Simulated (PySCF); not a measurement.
# One shape, several levels: doublet C2H6BiF+

Aim: a comparison of 6 runs (U-wB97X/def2-SVP, UB3LYP/def2-SVP, UBHLYP/def2-SVP, UM06-2X/def2-SVP, UM06-L/def2-SVP, UPBE0/def2-SVP) of doublet C2H6BiF+. 

The results are computed with PySCF 2.14.0.

1 further run of the same task is left out (set aside as unsound or not needed).

## (1) Starting point

C2H6BiF+ has 10 atoms, charge +1, and is taken as a doublet. As SMILES of the parent species, `[CH3][Bi]([CH3])[F]`. The coordinates come from a PBE0-D4/def2-TZVP relaxation. That shape belongs to the parent species and isn't relaxed for this state.

Bond lengths: C1–Bi2 2.238 Å, Bi2–C3 2.238 Å, Bi2–F4 2.033 Å, C1–H5 1.089 Å, C1–H6 1.092 Å, C1–H7 1.090 Å, C3–H8 1.089 Å, C3–H9 1.090 Å, C3–H10 1.092 Å. Some angles: C1–Bi2–C3 92.4°, C1–Bi2–F4 92.7°, C3–Bi2–F4 92.7°, Bi2–C1–H5 110.2°, Bi2–C1–H6 109.6°, Bi2–C1–H7 107.2°, Bi2–C3–H8 110.2°, Bi2–C3–H9 107.2°, Bi2–C3–H10 109.6°, H5–C1–H6 109.8°.

## (2) The energy at U-wB97X/def2-SVP (core potential) (run 1)

Input file geometry.xyz:

```xyz
10

C     -0.759700     1.282000    -0.659500
Bi    -1.158900    -0.710500     0.278400
C      0.954500    -0.904600     0.989100
F     -0.771900    -1.709500    -1.449000
H     -1.644000     1.631900    -1.190600
H     -0.484100     2.002300     0.113200
H      0.067300     1.150600    -1.357000
H      1.105300    -1.874200     1.462300
H      1.598100    -0.811700     0.114600
H      1.176700    -0.107700     1.701300
```

Input file calc.py:

```python
from pyscf import gto, dft

molecule = gto.M(
    atom='geometry.xyz',
    verbose=3,
    max_memory=1860,
    spin=1,
    ecp={'Bi': 'def2-svp'},
    basis='def2-svp',
    charge=1,
)

ks = dft.UKS(molecule, xc='wb97x')
ks.conv_tol = 1e-10
ks.grids.level = 5
ks.kernel()
if not ks.converged:
    ks = ks.newton().run(ks.mo_coeff, ks.mo_occ)

etot = ks.e_tot
print(f'total energy: {etot:.8f} hartree')
```

The run is started by

```console
$ OMP_NUM_THREADS=1 python calc.py
```

Output:

```text
converged SCF energy = -393.816898608253  <S^2> = 0.76479268  2S+1 = 2.0147384
total energy: -393.81689861 hartree
```

It took 94 s on 1 thread of Arm Neoverse V2, shared host; peak memory 0.53 GiB.

## (3) The energy at UB3LYP/def2-SVP (core potential) (run 2)

Input file run.py:

```python
from pyscf import gto, dft

mol = gto.Mole()
mol.atom = '''
C   -0.759700   1.282000  -0.659500
Bi  -1.158900  -0.710500   0.278400
C    0.954500  -0.904600   0.989100
F   -0.771900  -1.709500  -1.449000
H   -1.644000   1.631900  -1.190600
H   -0.484100   2.002300   0.113200
H    0.067300   1.150600  -1.357000
H    1.105300  -1.874200   1.462300
H    1.598100  -0.811700   0.114600
H    1.176700  -0.107700   1.701300
'''
mol.charge = 1
mol.ecp = {'Bi': 'def2-svp'}
mol.verbose = 3
mol.spin = 1
mol.max_memory = 1860
mol.basis = 'def2-svp'
mol.build()

mf = dft.UKS(mol, xc='b3lyp')
mf.conv_tol = 1e-10
mf.grids.level = 5
mf.kernel()
if not mf.converged:
    mf = mf.newton().run(mf.mo_coeff, mf.mo_occ)

etot = mf.e_tot
print('E(%s) = %.9f' % ('B3LYP', etot))
```

The run is started by

```console
$ OMP_NUM_THREADS=1 python run.py
```

Output:

```text
WARN: HOMO -0.759036993818605 >= LUMO -0.759036993818606

converged SCF energy = -393.902722411858  <S^2> = 0.75616505  2S+1 = 2.0061556
E(B3LYP) = -393.902722412
```

Run time: 57 s. Hardware: 1 thread of Arm Neoverse V2, shared host; peak memory 0.53 GiB.

Runs 3 to 4 aren't shown in full; the table further down has their settings and results.

## (4) The energy at UM06-L/def2-SVP (core potential) (run 5)

Input file run.py:

```python
from pyscf import gto, dft

mol = gto.M(
    atom='''
C   -0.759700   1.282000  -0.659500
Bi  -1.158900  -0.710500   0.278400
C    0.954500  -0.904600   0.989100
F   -0.771900  -1.709500  -1.449000
H   -1.644000   1.631900  -1.190600
H   -0.484100   2.002300   0.113200
H    0.067300   1.150600  -1.357000
H    1.105300  -1.874200   1.462300
H    1.598100  -0.811700   0.114600
H    1.176700  -0.107700   1.701300
''',
    max_memory=1860,
    charge=1,
    basis='def2-svp',
    ecp={'Bi': 'def2-svp'},
    verbose=3,
    spin=1,
)

mf = dft.UKS(mol)
mf.xc = 'm06-l'
mf.conv_tol = 1e-10
mf.grids.level = 5
mf.kernel()
if not mf.converged:
    mf = mf.newton().run(mf.mo_coeff, mf.mo_occ)

etot = mf.e_tot
print('Final energy', etot)
```

The run is started by

```console
$ OMP_NUM_THREADS=1 python run.py
```

Output:

```text
WARN: HOMO -0.758686689140951 >= LUMO -0.758686689140952

converged SCF energy = -393.939940441  <S^2> = 0.7536458  2S+1 = 2.0036425
Final energy -393.9399404410001
```

Wall time 2.2 min (1 thread of Arm Neoverse V2, shared host); peak memory 0.56 GiB.

## (5) The energy at UPBE0/def2-SVP (core potential) (run 6)

Input file start.xyz:

```xyz
10

C     -0.759700     1.282000    -0.659500
Bi    -1.158900    -0.710500     0.278400
C      0.954500    -0.904600     0.989100
F     -0.771900    -1.709500    -1.449000
H     -1.644000     1.631900    -1.190600
H     -0.484100     2.002300     0.113200
H      0.067300     1.150600    -1.357000
H      1.105300    -1.874200     1.462300
H      1.598100    -0.811700     0.114600
H      1.176700    -0.107700     1.701300
```

Input file input.py:

```python
from pyscf import gto, dft

mol = gto.M(
    atom='start.xyz',
    verbose=3,
    charge=1,
    ecp={'Bi': 'def2-svp'},
    max_memory=1860,
    basis='def2-svp',
    spin=1,
)

myscf = dft.UKS(mol)
myscf.xc = 'pbe0'
myscf.grids.level = 5
myscf.conv_tol = 1e-10
myscf.kernel()
if not myscf.converged:
    myscf = myscf.newton().run(myscf.mo_coeff, myscf.mo_occ)

e_final = myscf.e_tot
print('E = %.10f Eh' % e_final)
```

The run is started by

```console
$ OMP_NUM_THREADS=1 python input.py
```

Output:

```text
WARN: HOMO -0.76071787598101 >= LUMO -0.760717875981008

converged SCF energy = -393.631238416997  <S^2> = 0.75746929  2S+1 = 2.0074554
E = -393.6312384170 Eh
```

Run time: 57 s. Hardware: 1 thread of Arm Neoverse V2, shared host; peak memory 0.53 GiB.

## (6) All runs side by side

| run | level | energy (Eh) | HOMO energy (eV) | LUMO energy (eV) | ⟨S²⟩ | wall time |
| --- | --- | --- | --- | --- | --- | --- |
| 1 | U-wB97X/def2-SVP (core potential) | -393.816899 | -15.77 | -9.34 | 0.765 | 94 s |
| 2 | UB3LYP/def2-SVP (core potential) | -393.902722 | -13.46 | -11.39 | 0.756 | 57 s |
| 3 | UBHLYP/def2-SVP (core potential) | -393.607418 | -14.55 | -10.37 | 0.767 | 62 s |
| 4 | UM06-2X/def2-SVP (core potential) | -393.597828 | -14.74 | -10.25 | 0.761 | 2.2 min |
| 5 | UM06-L/def2-SVP (core potential) | -393.939940 | -12.62 | -11.82 | 0.754 | 2.2 min |
| 6 | UPBE0/def2-SVP (core potential) | -393.631238 | -13.69 | -11.18 | 0.757 | 57 s |

## (7) What came out

| quantity | value |
| --- | --- |
| run 6: total energy | -393.63124 Eh |
| run 6: HOMO energy (highest over α and β) | -13.69 eV |
| run 6: LUMO energy (lowest over α and β) | -11.18 eV |
| run 6: ⟨S²⟩ | 0.757 |

In words: Totals of different functionals can't be ranked against each other. All runs together took 8.9 min, the longest 2.2 min.
